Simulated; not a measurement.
# SVWN5/def2-SVP run of BGeH4Cl (SMILES Cl[BH][GeH3])

Aim: the vertical singlet–triplet gap of BGeH4Cl at SVWN5/def2-SVP, from 2 runs. 

Program for the calculation: unnamed code.

59 further runs of the same task are left out: 59 set aside as unsound or not needed. Runs told in other sessions of the task aren't counted.

### Step 1. The structure to begin with

BGeH4Cl: 7 atoms, total charge 0, spin state singlet. SMILES: `Cl[BH][GeH3]`. The coordinates come from a PBE0-D4/def2-TZVP relaxation.

Bond lengths: Cl1–B2 1.738 Å, B2–Ge3 2.066 Å, B2–H4 1.193 Å, Ge3–H5 1.539 Å, Ge3–H6 1.539 Å, Ge3–H7 1.537 Å. Angles: Cl1–B2–Ge3 119.4°, Cl1–B2–H4 116.1°, Ge3–B2–H4 124.5°, B2–Ge3–H5 109.7°, B2–Ge3–H6 109.9°, B2–Ge3–H7 112.6°, H5–Ge3–H6 107.5°, H5–Ge3–H7 108.4°, H6–Ge3–H7 108.5°.

### Step 2. The energy at SVWN5/def2-SVP

Contents of run.yaml:

```yaml
crystal:
  periodic: [false, false, false]
  atoms:
    - symbol: Cl
      position_ang: [-1.976000, -1.523900, 0.066800]
    - symbol: B
      position_ang: [-0.280900, -1.157900, 0.180500]
    - symbol: Ge
      position_ang: [0.359600, 0.783200, -0.117500]
    - symbol: H
      position_ang: [0.439400, -2.075400, 0.430000]
    - symbol: H
      position_ang: [-0.028000, 1.247000, -1.533300]
    - symbol: H
      position_ang: [-0.333800, 1.724000, 0.884000]
    - symbol: H
      position_ang: [1.881000, 0.935000, 0.043800]
basis:
  gaussian:
    orbitals: def2-SVP
hamiltonian:
  xc: {name: SVWN5}
accuracy: high
output: {orbitals: {seedname: orbitals}}
```

The run is started by

```console
dft run run.yaml --threads 1 --pin off --max-ram 2610MiB --events-out events.jsonl --progress --plain --runs-dir runs
```

Log:

```text
Warning: RAYON_NUM_THREADS=1 ignored (pool sized by the plan → 1); use --threads N
Functional definition: SVWN5
  name "SVWN5"
  exchange = slater_x
  correlation = vwn5_c
1778 factors; integrals over basis functions are off by at most 4.7e-9 eV
mean field evaluation 1: about -69633.6863 eV, gradient 3.2e1 eV
mean field evaluation 2: about -69631.8526 eV, gradient 4.1e1 eV
mean field evaluation 4: about -69636.1335 eV, gradient 2.2e0 eV
mean field evaluation 8: about -69636.1406 eV, gradient 2.6e-2 eV
mean field evaluation 16: about -69636.1406 eV, gradient 7.0e-7 eV
mean field -69636.14058736 eV, -2559.0809655141 hartree, gradient 4.4e-8 eV, S^2 0.000000; 0 other end points of the search recorded, 0 dependent functions left out
reference -69636.14059039 eV, -2559.0809656253 hartree; 29, 29 occupied and 55, 55 virtual orbitals, 1778 factors
Total energy: -69636.14059039 eV, -2559.0809656253 hartree
```

It took 3 s on 1 thread of Arm Neoverse V2, shared host; peak memory 0.2 GiB.

### Step 3. The triplet

Contents of job.yaml:

```yaml
crystal:
  periodic: [false, false, false]
  atoms:
    - {symbol: Cl, position_ang: [-1.976000, -1.523900, 0.066800]}
    - {symbol: B, position_ang: [-0.280900, -1.157900, 0.180500]}
    - {symbol: Ge, position_ang: [0.359600, 0.783200, -0.117500]}
    - {symbol: H, position_ang: [0.439400, -2.075400, 0.430000]}
    - {symbol: H, position_ang: [-0.028000, 1.247000, -1.533300]}
    - {symbol: H, position_ang: [-0.333800, 1.724000, 0.884000]}
    - {symbol: H, position_ang: [1.881000, 0.935000, 0.043800]}
basis:
  gaussian: {orbitals: def2-SVP}
total_charge: 0
magnetization: {spin_polarized: true, initial_magnetization: 2}
hamiltonian: {xc: {name: SVWN5}}
accuracy: high
output: {orbitals: {seedname: orbitals}}
```

The run is started by

```console
dft run job.yaml --threads 1 --pin off --max-ram 2610MiB --events-out events.jsonl --progress --plain --runs-dir runs
```

Log:

```text
Warning: RAYON_NUM_THREADS=1 ignored (pool sized by the plan → 1); use --threads N
[... 4 set-up lines as earlier in the session ...]
1778 factors; integrals over basis functions are off by at most 4.7e-9 eV
mean field evaluation 1: about -69626.2949 eV, gradient 3.2e1 eV
mean field evaluation 2: about -69617.7380 eV, gradient 4.9e1 eV
mean field evaluation 4: about -69632.7447 eV, gradient 3.5e0 eV
mean field evaluation 8: about -69632.8476 eV, gradient 1.0e-1 eV
mean field evaluation 16: about -69632.8477 eV, gradient 1.2e-5 eV
mean field -69632.84766065 eV, -2558.9599526895 hartree, gradient 6.2e-8 eV, S^2 2.002370; 2 other end points of the search recorded, 0 dependent functions left out
reference -69632.84766366 eV, -2558.9599528001 hartree; 30, 28 occupied and 54, 56 virtual orbitals, 1778 factors
Total energy: -69632.84766366 eV, -2558.9599528001 hartree
```

It took 4.5 s on 1 thread of Arm Neoverse V2, shared host; peak memory 0.23 GiB.

### Step 4. Summary of results

Level: SVWN5/def2-SVP.

| quantity | value |
| --- | --- |
| singlet: total energy | -2559.08097 Eh |
| singlet: HOMO energy | -6.65 eV |
| singlet: LUMO energy | -3.24 eV |
| singlet: HOMO–LUMO gap | 3.41 eV |
| triplet: total energy | -2558.95995 Eh |
| triplet: HOMO energy (highest over α and β) | -3.33 eV |
| triplet: ⟨S²⟩ | 2.002 |
| vertical energy of the triplet above the singlet | 3.293 eV |

At this shape the triplet lies 3.29 eV (318 kJ/mol) above the singlet.
